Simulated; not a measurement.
# CH4OSSi: molecular dynamics

Purpose: to follow the molecule's vibrations and see whether its bonds hold. The start is relaxed first. Runs: 202 steps of 0.25 fs under a Langevin thermostat at 300 K; 266 steps of 1 fs at constant energy, with velocities drawn for 300 K; 266 steps of 1 fs under a Langevin thermostat at 300 K. SMILES of the start: [SiH3]OC=S.

Method: RKS PBE/6-31G.

### Step 1. The starting structure

Bond lengths: Si1–O2 1.650 Å, O2–C3 1.308 Å, C3–S4 1.614 Å, Si1–H5 1.461 Å, Si1–H6 1.461 Å, Si1–H7 1.450 Å, C3–H8 1.091 Å. Angles: Si1–O2–C3 135.7°, O2–Si1–H5 108.4°, O2–Si1–H6 108.5°, O2–Si1–H7 99.0°, H5–Si1–H6 110.2°, H5–Si1–H7 115.0°, H6–Si1–H7 114.9°, O2–C3–S4 123.0°, O2–C3–H8 116.6°, S4–C3–H8 120.5°.

Coordinates:

```xyz
8

Si   -0.7625    0.9237    0.3923
O    -0.1380   -0.2849   -0.5409
C     0.8922   -1.0871   -0.4680
S     1.2196   -2.2009   -1.5890
H    -1.1212    0.3625    1.6930
H     0.2561    1.9591    0.5540
H    -1.8865    1.2985   -0.4437
H     1.5404   -0.9708    0.4022
```

### Step 2. Preparing the start

input.yaml

```yaml
crystal:
  periodic: [false, false, false]
  atoms:
    - { symbol: Si, position_ang: [-0.7625, 0.92369, 0.39227] }
    - { symbol: O, position_ang: [-0.13803, -0.28493, -0.54086] }
    - { symbol: C, position_ang: [0.89218, -1.08709, -0.46802] }
    - { symbol: S, position_ang: [1.21965, -2.20093, -1.58897] }
    - { symbol: H, position_ang: [-1.12124, 0.36248, 1.69299] }
    - { symbol: H, position_ang: [0.2561, 1.95912, 0.55404] }
    - { symbol: H, position_ang: [-1.88654, 1.2985, -0.44368] }
    - { symbol: H, position_ang: [1.54037, -0.97084, 0.40223] }
basis:
  gaussian: { orbitals: "6-31G" }
hamiltonian:
  xc: pbe
relax:
  f_tol: 0.02
  max_steps: 40
```

Command:

```sh
$ dft run input.yaml --threads 1 --pin off --max-ram 2048MiB --backend cpu --events-out ev --progress --plain --runs-dir out
```

Standard output, cut to the lines that bear on the results:

```text
Warning: RAYON_NUM_THREADS=1 ignored (pool sized by the plan → 1); use --threads N
[...]
Functional definition: PBE
[...]
665 factors; integrals over basis functions are off by at most 1.8e-4 eV
[...]
mean field -21845.69719608 eV, -802.8145644104 hartree, gradient 3.8e-5 eV, S^2 0.000000; 0 other end points of the search recorded, 0 dependent functions left out
[...]
reference -21845.69723296 eV, -802.8145657659 hartree; 24, 24 occupied and 28, 28 virtual orbitals, 665 factors
relax step   1: F+E_penalty+E_count = -21845.69719608 eV  Δ(F+E_penalty+E_count) = +0.000e0 eV  max|allowed force component| = 1.920e0 eV/Å  Δτ_max = 0.0000 Å  (24 SCF iters, accepted)
[...]
relax step   3: F+E_penalty+E_count = -21846.17276492 eV  Δ(F+E_penalty+E_count) = -9.631e-2 eV  max|allowed force component| = 5.843e-1 eV/Å  Δτ_max = 0.0644 Å  (27 SCF iters, accepted)
[...]
relax step   5: F+E_penalty+E_count = -21846.16625049 eV  Δ(F+E_penalty+E_count) = +2.907e-2 eV  max|allowed force component| = 1.025e0 eV/Å  Δτ_max = 0.2000 Å  (28 SCF iters, rejected (line search))
[...]
relax step   7: F+E_penalty+E_count = -21846.21329388 eV  Δ(F+E_penalty+E_count) = -4.168e-3 eV  max|allowed force component| = 2.300e-2 eV/Å  Δτ_max = 0.0828 Å  (27 SCF iters, accepted)
[...]
relax step   9: F+E_penalty+E_count = -21846.21491964 eV  Δ(F+E_penalty+E_count) = -1.626e-3 eV  max|allowed force component| = 6.039e-2 eV/Å  Δτ_max = 0.0731 Å  (28 SCF iters, accepted)
[...]
relax step  10: F+E_penalty+E_count = -21846.21661061 eV  Δ(F+E_penalty+E_count) = -1.691e-3 eV  max|allowed force component| = 1.236e-1 eV/Å  Δτ_max = 0.0743 Å  (28 SCF iters, accepted)
[...]
relax step  11: F+E_penalty+E_count = -21846.21770836 eV  Δ(F+E_penalty+E_count) = -1.098e-3 eV  max|allowed force component| = 2.055e-1 eV/Å  Δτ_max = 0.0836 Å  (28 SCF iters, accepted)
[...]
665 factors; integrals over basis functions are off by at most 2.1e-4 eV
```

### Step 3. More of the same log: start relaxed

Output, continued, cut to the lines that bear on the results:

```text
mean field -21846.21914240 eV, -802.8337455842 hartree, gradient 1.8e-5 eV, S^2 0.000000; 0 other end points of the search recorded, 0 dependent functions left out
[...]
reference -21846.21917985 eV, -802.8337469602 hartree; 24, 24 occupied and 28, 28 virtual orbitals, 665 factors
relax step  12: F+E_penalty+E_count = -21846.21914240 eV  Δ(F+E_penalty+E_count) = -1.434e-3 eV  max|allowed force component| = 1.953e-1 eV/Å  Δτ_max = 0.0548 Å  (27 SCF iters, accepted)
[...]
relax step  18: F+E_penalty+E_count = -21846.22909794 eV  Δ(F+E_penalty+E_count) = -3.919e-4 eV  max|allowed force component| = 9.657e-2 eV/Å  Δτ_max = 0.0285 Å  (28 SCF iters, accepted)
[...]
relax step  19: F+E_penalty+E_count = -21846.22970890 eV  Δ(F+E_penalty+E_count) = -6.110e-4 eV  max|allowed force component| = 5.631e-3 eV/Å  Δτ_max = 0.0162 Å  (28 SCF iters, accepted)
[...]
reference -21846.22974639 eV, -802.8341352734 hartree; 24, 24 occupied and 28, 28 virtual orbitals, 665 factors
Total energy: -21846.22974639 eV, -802.8341352734 hartree
Atom 0 at    -0.829373     0.854753     0.485307 Å, force    -0.002406     0.000659     0.000635 eV/Å
Atom 1 at    -0.331323    -0.654334    -0.364153 Å, force    -0.000621     0.002171     0.002337 eV/Å
Atom 2 at     0.951209    -1.048528    -0.594587 Å, force    -0.002366     0.004595     0.001946 eV/Å
Atom 3 at     1.348541    -2.468800    -1.386385 Å, force     0.003087    -0.005631    -0.002428 eV/Å
Atom 4 at    -1.590196     0.431685     1.713554 Å, force    -0.000290    -0.000264    -0.001177 eV/Å
Atom 5 at     0.424702     1.626450     0.841804 Å, force     0.001278    -0.000647     0.000558 eV/Å
Atom 6 at    -1.701028     1.617006    -0.475827 Å, force     0.001301    -0.000910     0.000000 eV/Å
Atom 7 at     1.727457    -0.358232    -0.219712 Å, force     0.000017     0.000027    -0.001871 eV/Å
Dipole moment:    -0.192272     0.897335     0.501777 e Å
```

Wall time 43 s (1 thread of Arm Neoverse V2, shared host); peak memory 0.15 GiB.

Step by step:

```
step  energy from step 1 (eV)  largest force component (eV/Å)
   1                   0.0000                          1.9203
   2                  -0.3793                          1.1965
   3                  -0.4756                          0.5843
   4                  -0.4981                          0.5642
  5x                  -0.4691                          1.0254
   6                  -0.5119                          0.1651
   7                  -0.5161                          0.0230
  8x                  -0.5154                          0.2799
   9                  -0.5177                          0.0604
  10                  -0.5194                          0.1236
  11                  -0.5205                          0.2055
  12                  -0.5219                          0.1953
  13                  -0.5275                          0.2414
  14                  -0.5305                          0.0383
 15x                  -0.5212                          0.5143
  16                  -0.5314                          0.0947
  17                  -0.5315                          0.1596
  18                  -0.5319                          0.0966
  19                  -0.5325                          0.0056
```

Step 1 is the start. 3 steps were tried and not accepted (5, 8, 15; marked x where the table lists them).

After: Bond lengths: Si1–O2 1.802 Å, O2–C3 1.361 Å, C3–S4 1.674 Å, Si1–H5 1.505 Å, Si1–H6 1.515 Å, Si1–H7 1.505 Å, C3–H8 1.104 Å. Angles: Si1–O2–C3 125.6°, O2–Si1–H5 106.8°, O2–Si1–H6 108.0°, O2–Si1–H7 106.5°, H5–Si1–H6 111.7°, H5–Si1–H7 111.8°, H6–Si1–H7 111.8°, O2–C3–S4 123.3°, O2–C3–H8 115.1°, S4–C3–H8 121.6°.

### Step 4. Run 1

202 steps of 0.25 fs under a Langevin thermostat at 300 K, from the relaxed start.

input.yaml

```yaml
crystal:
  periodic: [false, false, false]
  atoms:
    - { symbol: Si, position_ang: [-0.829373, 0.854753, 0.485307] }
    - { symbol: O, position_ang: [-0.331323, -0.654334, -0.364153] }
    - { symbol: C, position_ang: [0.951209, -1.048528, -0.594587] }
    - { symbol: S, position_ang: [1.348541, -2.4688, -1.386385] }
    - { symbol: H, position_ang: [-1.590196, 0.431685, 1.713554] }
    - { symbol: H, position_ang: [0.424702, 1.62645, 0.841804] }
    - { symbol: H, position_ang: [-1.701028, 1.617006, -0.475827] }
    - { symbol: H, position_ang: [1.727457, -0.358232, -0.219712] }
basis:
  gaussian: { orbitals: "6-31G" }
hamiltonian:
  xc: pbe
md:
  timestep: 0.25
  n_steps: 202
  ensemble: nvt_langevin
  temperature: 300.0
  initial_velocities: maxwell_boltzmann
  seed: 962546
  friction: 0.001
```

Command:

```sh
$ dft run input.yaml --threads 1 --pin off --max-ram 2048MiB --backend cpu --events-out ev --progress --plain --runs-dir out
```

Standard output, cut to the lines that bear on the results:

```text
Warning: RAYON_NUM_THREADS=1 ignored (pool sized by the plan → 1); use --threads N
[...]
[... 1 set-up line as earlier in the session ...]
[...]
666 factors; integrals over basis functions are off by at most 2.1e-4 eV
[...]
mean field -21846.22972206 eV, -802.8341343794 hartree, gradient 2.7e-5 eV, S^2 0.000000; 0 other end points of the search recorded, 0 dependent functions left out
[...]
reference -21846.22975995 eV, -802.8341357718 hartree; 24, 24 occupied and 28, 28 virtual orbitals, 666 factors
md step     0: t =     0.00 fs  T =   262.5 K  F+E_penalty+E_count = -21846.22972206 eV  E_kin = 0.271446 eV  (24 SCF iters)
[...]
md step    25: t =     6.25 fs  T =   191.5 K  F+E_penalty+E_count = -21846.14632549 eV  E_kin = 0.198036 eV  (22 SCF iters)
[...]
md step    50: t =    12.50 fs  T =   170.2 K  F+E_penalty+E_count = -21846.12336026 eV  E_kin = 0.175955 eV  (22 SCF iters)
[...]
md step    75: t =    18.75 fs  T =   200.6 K  F+E_penalty+E_count = -21846.13830206 eV  E_kin = 0.207435 eV  (22 SCF iters)
[...]
md step   100: t =    25.00 fs  T =   194.5 K  F+E_penalty+E_count = -21846.12908706 eV  E_kin = 0.201161 eV  (22 SCF iters)
md step   101: t =    25.25 fs  T =   190.4 K  F+E_penalty+E_count = -21846.12558766 eV  E_kin = 0.196930 eV  (22 SCF iters)
```

### Step 5. More of the same log: dynamics from the start

Output, continued, cut to the lines that bear on the results:

```text
md step   102: t =    25.50 fs  T =   187.5 K  F+E_penalty+E_count = -21846.12208873 eV  E_kin = 0.193888 eV  (22 SCF iters)
[...]
md step   127: t =    31.75 fs  T =   162.7 K  F+E_penalty+E_count = -21846.09445388 eV  E_kin = 0.168205 eV  (22 SCF iters)
[...]
md step   152: t =    38.00 fs  T =   181.7 K  F+E_penalty+E_count = -21846.08854506 eV  E_kin = 0.187878 eV  (22 SCF iters)
[...]
md step   177: t =    44.25 fs  T =   136.8 K  F+E_penalty+E_count = -21846.05271681 eV  E_kin = 0.141490 eV  (22 SCF iters)
[...]
md step   201: t =    50.25 fs  T =   136.1 K  F+E_penalty+E_count = -21846.05629551 eV  E_kin = 0.140700 eV  (23 SCF iters)
[...]
md step   202: t =    50.50 fs  T =   138.5 K  F+E_penalty+E_count = -21846.05843489 eV  E_kin = 0.143215 eV  (25 SCF iters)
Total energy: -21846.05847150 eV, -802.8278410374 hartree
Atom 0 at    -0.730761     0.874146     0.455216 Å, force    -0.088821     0.080562     1.100939 eV/Å
Atom 1 at    -0.462107    -0.819322    -0.190650 Å, force    -0.076889     0.175871     0.131022 eV/Å
Atom 2 at     0.837217    -1.102157    -0.514769 Å, force     0.229329     0.032118    -0.723716 eV/Å
Atom 3 at     1.368146    -2.365676    -1.497580 Å, force    -0.351677     0.195531     0.471232 eV/Å
Atom 4 at    -2.078597     0.982799     1.166732 Å, force     0.300276    -0.322656    -0.274400 eV/Å
Atom 5 at     0.393644     1.193718     1.479723 Å, force    -0.373495    -0.205450    -0.450145 eV/Å
Atom 6 at    -0.673686     1.840780    -0.669240 Å, force     0.036737     0.197178    -0.418175 eV/Å
Atom 7 at     1.540801    -0.327184    -0.171893 Å, force     0.324541    -0.153153     0.163242 eV/Å
Dipole moment:    -0.169786     0.869732     0.430486 e Å
```

Wall time 6 min (1 thread of Arm Neoverse V2, shared host); peak memory 0.092 GiB.

### Step 6. What the atoms did

One step in 8; energies are changes from step 0:

```
time (fs)  T (K)  potential energy change (meV/atom)
      0.0    262                                 0.0
      2.0    238                                 3.6
      4.0    199                                 8.9
      6.0    192                                10.4
      8.0    182                                11.1
     10.0    170                                12.8
     12.0    165                                13.7
     14.0    189                                10.8
     16.0    213                                 8.3
     18.0    196                                10.4
     20.0    194                                11.9
     22.0    208                                10.5
     24.0    207                                11.0
     26.0    185                                14.3
     28.0    169                                16.1
     30.0    174                                16.2
     32.0    163                                17.1
     34.0    162                                18.3
     36.0    170                                18.4
     38.0    182                                17.6
     40.0    162                                19.6
     42.0    135                                22.5
     44.0    134                                22.3
     46.0    134                                22.1
     48.0    123                                23.1
     50.0    134                                21.9
     50.5    138                                21.4
```

time (fs), T (K) and a bar:
```
      0.0        262 ##############################
      2.2        233 ########################
      4.5        194 ###############
      6.5        191 ###############
      8.8        179 ############
     11.0        165 #########
     13.2        179 ############
     15.2        208 ##################
     17.5        198 ################
     19.8        196 ################
     22.0        208 ##################
     24.2        207 ##################
     26.2        179 ############
     28.5        174 ###########
     30.8        170 ##########
     33.0        167 ##########
     35.2        168 ##########
     37.2        178 ############
     39.5        169 ##########
     41.8        139 ####
     44.0        134 ##
     46.0        134 ###
     48.2        122 
     50.5        138 ###
```

### Step 7. Snapshots as a file

Positions (Å) and forces (eV/Å):

```xyz
8
time_fs=6.2 T=192 dE=0.0834
Si   -0.806    0.850    0.472   -0.014    0.532    0.892
O    -0.373   -0.676   -0.338    0.827   -0.516   -0.186
C     0.941   -1.070   -0.567   -0.889    0.752   -0.303
S     1.353   -2.449   -1.398    0.076   -0.248    0.070
H    -1.657    0.418    1.654    0.096    0.121   -0.167
H     0.428    1.654    0.977   -0.337   -0.472   -0.280
H    -1.582    1.708   -0.477   -0.103    0.017   -0.194
H     1.655   -0.294   -0.257    0.344   -0.185    0.167
8
time_fs=12.5 T=170 dE=0.1064
Si   -0.785    0.854    0.468   -1.240    0.405   -0.266
O    -0.398   -0.706   -0.316    0.735   -0.172   -0.070
C     0.908   -1.068   -0.551    0.172    0.552   -0.482
S     1.355   -2.432   -1.407   -0.048   -0.108    0.170
H    -1.716    0.439    1.546   -0.269   -0.007    0.276
H     0.376    1.555    1.042    0.784    0.148    0.172
H    -1.487    1.794   -0.519    0.208   -0.358    0.132
H     1.670   -0.305   -0.239   -0.342   -0.462    0.068
8
time_fs=19.0 T=194 dE=0.0933
Si   -0.774    0.863    0.463   -0.048   -0.104    1.169
O    -0.406   -0.741   -0.292   -0.213    0.556    0.069
C     0.875   -1.056   -0.554    0.731   -1.086   -0.559
S     1.359   -2.418   -1.417   -0.187    0.071    0.043
H    -1.831    0.481    1.494    0.248    0.207   -0.183
H     0.511    1.449    1.128   -0.531   -0.344   -0.351
H    -1.327    1.796   -0.545   -0.111    0.236   -0.413
H     1.654   -0.409   -0.149    0.112    0.464    0.226
8
time_fs=25.2 T=190 dE=0.1041
Si   -0.767    0.872    0.467   -0.285   -0.020   -0.726
O    -0.421   -0.764   -0.264   -0.413    0.515   -0.188
C     0.860   -1.064   -0.572    0.905   -0.085    0.939
S     1.361   -2.404   -1.427   -0.045   -0.182   -0.336
H    -1.878    0.586    1.409   -0.223    0.051    0.257
H     0.528    1.269    1.109    0.135    0.184    0.166
H    -1.186    1.841   -0.658    0.170   -0.334    0.413
H     1.613   -0.425   -0.035   -0.243   -0.128   -0.524
8
time_fs=31.5 T=162 dE=0.1342
Si   -0.763    0.879    0.464    0.128   -0.774    0.278
O    -0.443   -0.774   -0.236    0.168   -0.020   -0.471
C     0.863   -1.080   -0.568   -0.749    0.122    0.890
S     1.364   -2.393   -1.440   -0.007   -0.392   -0.417
H    -1.956    0.721    1.382    0.186    0.062   -0.093
H     0.566    1.135    1.139   -0.121    0.311    0.184
H    -0.995    1.794   -0.676   -0.154    0.395   -0.291
H     1.565   -0.419   -0.055    0.549    0.297   -0.080
8
time_fs=38.0 T=182 dE=0.1412
Si   -0.760    0.877    0.463    0.855    0.144   -0.118
O    -0.462   -0.785   -0.218    0.548   -0.132   -0.194
C     0.851   -1.088   -0.536    0.016    0.214   -0.017
S     1.369   -2.387   -1.461   -0.325   -0.013    0.123
H    -1.982    0.867    1.336   -0.018   -0.098   -0.072
H     0.567    1.095    1.234   -0.576    0.186   -0.114
H    -0.824    1.827   -0.737   -0.147   -0.148    0.359
H     1.616   -0.373   -0.152   -0.352   -0.151    0.033
8
time_fs=44.2 T=137 dE=0.1770
Si   -0.745    0.874    0.460   -0.223    0.259   -0.449
O    -0.466   -0.801   -0.205    0.243    0.001    0.119
C     0.839   -1.091   -0.509    0.331   -0.284   -1.099
S     1.371   -2.378   -1.482   -0.488    0.304    0.592
H    -2.006    0.979    1.261   -0.163   -0.275   -0.073
H     0.429    1.123    1.316    0.528    0.174    0.437
H    -0.724    1.846   -0.709   -0.112   -0.151    0.113
H     1.595   -0.338   -0.223   -0.116   -0.029    0.361
8
time_fs=50.5 T=138 dE=0.1713
Si   -0.731    0.874    0.455   -0.089    0.081    1.101
O    -0.462   -0.819   -0.191   -0.077    0.176    0.131
C     0.837   -1.102   -0.515    0.229    0.032   -0.724
S     1.368   -2.366   -1.498   -0.352    0.196    0.471
H    -2.079    0.983    1.167    0.300   -0.323   -0.274
H     0.394    1.194    1.480   -0.373   -0.205   -0.450
H    -0.674    1.841   -0.669    0.037    0.197   -0.418
H     1.541   -0.327   -0.172    0.325   -0.153    0.163
```

On run 1: Against a set 300 K the second half averages 156 K, going from 190 to 138 K over that half; 19 meV/atom has gone into potential energy, and a thermostat that acts over some 1000 fs has not made it up in 50 fs. The bonds all hold.

### Step 8. Run 2

266 steps of 1 fs at constant energy, with velocities drawn for 300 K, from the relaxed start.

Changes to input.yaml since step 4:

```diff
@@ -16,8 +16,7 @@
 md:
-  timestep: 0.25
-  n_steps: 202
-  ensemble: nvt_langevin
+  timestep: 1.0
+  n_steps: 266
+  ensemble: nve
   temperature: 300.0
   initial_velocities: maxwell_boltzmann
-  seed: 962546
-  friction: 0.001
+  seed: 228978
```

Command:

```sh
$ dft run input.yaml --threads 1 --pin off --max-ram 2048MiB --backend cpu --events-out ev --progress --plain --runs-dir out
```

Standard output, cut to the lines that bear on the results:

```text
Warning: RAYON_NUM_THREADS=1 ignored (pool sized by the plan → 1); use --threads N
[...]
[... 1 set-up line as earlier in the session ...]
[...]
666 factors; integrals over basis functions are off by at most 2.1e-4 eV
[...]
mean field -21846.22972206 eV, -802.8341343794 hartree, gradient 2.7e-5 eV, S^2 0.000000; 0 other end points of the search recorded, 0 dependent functions left out
[...]
reference -21846.22975995 eV, -802.8341357718 hartree; 24, 24 occupied and 28, 28 virtual orbitals, 666 factors
md step     0: t =     0.00 fs  T =   300.0 K  F+E_penalty+E_count = -21846.22972206 eV  E_kin = 0.232668 eV  conserved = -21845.99705406 eV  (24 SCF iters)
[...]
md step    20: t =    20.00 fs  T =   199.0 K  F+E_penalty+E_count = -21846.14985704 eV  E_kin = 0.154334 eV  conserved = -21845.99552310 eV  (28 SCF iters)
[...]
md step    40: t =    40.00 fs  T =   111.0 K  F+E_penalty+E_count = -21846.08158238 eV  E_kin = 0.086081 eV  conserved = -21845.99550130 eV  (29 SCF iters)
[...]
md step    60: t =    60.00 fs  T =   109.8 K  F+E_penalty+E_count = -21846.08087437 eV  E_kin = 0.085136 eV  conserved = -21845.99573795 eV  (28 SCF iters)
[...]
md step    79: t =    79.00 fs  T =   139.3 K  F+E_penalty+E_count = -21846.10334931 eV  E_kin = 0.108016 eV  conserved = -21845.99533340 eV  (28 SCF iters)
md step    80: t =    80.00 fs  T =   122.1 K  F+E_penalty+E_count = -21846.08950640 eV  E_kin = 0.094669 eV  conserved = -21845.99483762 eV  (28 SCF iters)
```

### Step 9. The log goes on: dynamics from the start

The log, continued, cut to the lines that bear on the results:

```text
md step    81: t =    81.00 fs  T =   121.5 K  F+E_penalty+E_count = -21846.08925979 eV  E_kin = 0.094262 eV  conserved = -21845.99499733 eV  (29 SCF iters)
[...]
md step   106: t =   106.00 fs  T =   185.3 K  F+E_penalty+E_count = -21846.13967386 eV  E_kin = 0.143687 eV  conserved = -21845.99598638 eV  (28 SCF iters)
[...]
md step   131: t =   131.00 fs  T =   137.0 K  F+E_penalty+E_count = -21846.10214366 eV  E_kin = 0.106272 eV  conserved = -21845.99587124 eV  (29 SCF iters)
[...]
md step   156: t =   156.00 fs  T =   178.3 K  F+E_penalty+E_count = -21846.13404162 eV  E_kin = 0.138252 eV  conserved = -21845.99578920 eV  (28 SCF iters)
[...]
md step   181: t =   181.00 fs  T =    58.6 K  F+E_penalty+E_count = -21846.04046241 eV  E_kin = 0.045434 eV  conserved = -21845.99502890 eV  (25 SCF iters)
md step   182: t =   182.00 fs  T =    62.3 K  F+E_penalty+E_count = -21846.04354483 eV  E_kin = 0.048339 eV  conserved = -21845.99520597 eV  (29 SCF iters)
md step   183: t =   183.00 fs  T =    75.4 K  F+E_penalty+E_count = -21846.05387852 eV  E_kin = 0.058448 eV  conserved = -21845.99543025 eV  (29 SCF iters)
```

(Part 1 of 2 ends here.)
